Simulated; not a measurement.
**RPA@PBE0/cc-pVDZ run of AlCNClOF (SMILES O=C=[N][Al]([F])[Cl])**

What is the vertical ionisation energy of AlCNClOF at RPA@PBE0/cc-pVDZ? 

The results are computed with an electronic-structure code.

140 further runs of the same task are left out: 2 that didn't finish, 138 set aside as unsound or not needed. Runs told in other sessions of the task aren't counted.

## (1) The molecule

AlCNClOF: 6 atoms, total charge 0, spin state singlet. As SMILES, `O=C=[N][Al]([F])[Cl]`. Geometry: relaxed at PBE0-D4/def2-TZVP. This is one conformer, not always the lowest.

Bond lengths: O1–C2 1.162 Å, C2–N3 1.197 Å, N3–Al4 1.741 Å, Al4–F5 1.632 Å, Al4–Cl6 2.064 Å. Angles: O1–C2–N3 179.5°, C2–N3–Al4 174.7°, N3–Al4–F5 119.2°, N3–Al4–Cl6 121.4°, F5–Al4–Cl6 119.4°.

## (2) The energy at RPA@PBE0/cc-pVDZ

Input file input.yaml:

```yaml
crystal:
  periodic: [false, false, false]
  atoms:
    - symbol: O
      position_ang: [-1.726000, -0.301300, 2.353900]
    - symbol: C
      position_ang: [-1.034500, -0.244700, 1.421600]
    - symbol: N
      position_ang: [-0.321400, -0.196300, 0.461800]
    - symbol: Al
      position_ang: [0.694800, 0.033100, -0.933400]
    - symbol: F
      position_ang: [1.379200, -1.268200, -1.642400]
    - symbol: Cl
      position_ang: [1.050000, 1.913400, -1.707800]
basis:
  gaussian: {orbitals: cc-pVDZ}
magnetization: {spin_polarized: false, initial_magnetization: 0}
hamiltonian: {xc: {name: PBE0}}
correlation: {method: rpa, frozen_orbitals: {Al: 5, C: 1, Cl: 5, F: 1, "N": 1, O: 1}}
accuracy: high
```

The run is started by

```bash
$ dft run input.yaml --threads 1 --pin off --max-ram 3480MiB --events-out events.jsonl --progress --plain --runs-dir runs
```

Output:

```text
Warning: RAYON_NUM_THREADS=1 ignored (pool sized by the plan → 1); use --threads N
Functional definition: PBE0
  name "PBE0"
  parameter a = 0.25
  parameter kappa = 0.804
  parameter beta = 0.06672455060314922
  exchange = (1 - a)*pbe_x(kappa = kappa, mu = beta*pi^2/3) + a*exact_x
  correlation = pbe_c(beta = beta)
1929 factors; integrals over basis functions are off by at most 3.1e-9 eV
mean field evaluation 1: about -26394.6582 eV, gradient 5.9e1 eV
mean field evaluation 2: about -26394.8508 eV, gradient 5.9e1 eV
mean field evaluation 4: about -26400.9634 eV, gradient 7.8e0 eV
mean field evaluation 8: about -26401.1009 eV, gradient 1.1e0 eV
mean field evaluation 16: about -26401.1031 eV, gradient 5.9e-5 eV
mean field -26401.10307397 eV, -970.2226426578 hartree, gradient 4.8e-8 eV, S^2 0.000000; 0 other end points of the search recorded, 0 dependent functions left out
14 core orbitals not correlated: weight in the atoms' cores, before any rotation towards them, 1.000 or more for the frozen orbitals, at most 0.000 for the correlated occupied ones
reference -26347.22186711 eV, -968.2425448278 hartree; 16, 16 occupied and 62, 62 virtual orbitals, 1929 factors
Total energy: -26377.37696754 eV, -969.3507243289 hartree
```

It took 13 s on 1 thread of Arm Neoverse V2, shared host; peak memory 0.32 GiB.

## (3) The doublet cation, same level

Input file molecule.yaml:

```yaml
crystal:
  periodic: [false, false, false]
  atoms:
    - symbol: O
      position_ang: [-1.726000, -0.301300, 2.353900]
    - symbol: C
      position_ang: [-1.034500, -0.244700, 1.421600]
    - symbol: N
      position_ang: [-0.321400, -0.196300, 0.461800]
    - symbol: Al
      position_ang: [0.694800, 0.033100, -0.933400]
    - symbol: F
      position_ang: [1.379200, -1.268200, -1.642400]
    - symbol: Cl
      position_ang: [1.050000, 1.913400, -1.707800]
basis:
  gaussian: {orbitals: cc-pVDZ}
total_charge: 1
magnetization: {spin_polarized: true, initial_magnetization: 1}
hamiltonian: {xc: pbe0}
correlation: {method: rpa, frozen_orbitals: {Al: 5, C: 1, Cl: 5, F: 1, "N": 1, O: 1}}
accuracy: high
```

The run is started by

```bash
$ dft run molecule.yaml --threads 1 --pin off --max-ram 3480MiB --events-out events.jsonl --progress --plain --runs-dir runs
```

Output, shortened:

```text
Warning: RAYON_NUM_THREADS=1 ignored (pool sized by the plan → 1); use --threads N
[... 2 set-up lines as earlier in the session ...]
[...]
1929 factors; integrals over basis functions are off by at most 3.1e-9 eV
[...]
mean field -26389.84341258 eV, -969.8088577339 hartree, gradient 6.2e-8 eV, S^2 0.766146; 6 other end points of the search recorded, 0 dependent functions left out
14 core orbitals not correlated: weight in the atoms' cores, before any rotation towards them, 1.000 or more for the frozen orbitals, at most 0.000 for the correlated occupied ones
reference -26335.76041216 eV, -967.8213441272 hartree; 16, 15 occupied and 62, 63 virtual orbitals, 1929 factors
Total energy: -26366.32070570 eV, -968.9444142006 hartree
```

Wall time 50 s (1 thread of Arm Neoverse V2, shared host); peak memory 0.69 GiB.

## (4) Summary of results

Level: RPA@PBE0/cc-pVDZ, 14 core orbitals frozen.

| quantity | value |
| --- | --- |
| singlet AlCNClOF: total energy | -969.35072 Eh |
| singlet AlCNClOF: RPA correlation energy (valence) | -1108.2 mEh |
| doublet cation: total energy | -968.94441 Eh |
| doublet cation: RPA correlation energy (valence) | -1123.1 mEh |
| doublet cation: ⟨S²⟩ of the reference determinant | 0.766 |
| vertical ionisation energy (to the doublet cation) | 11.056 eV |

In words: Removing an electron at fixed nuclei costs 11.06 eV (255 kcal/mol).
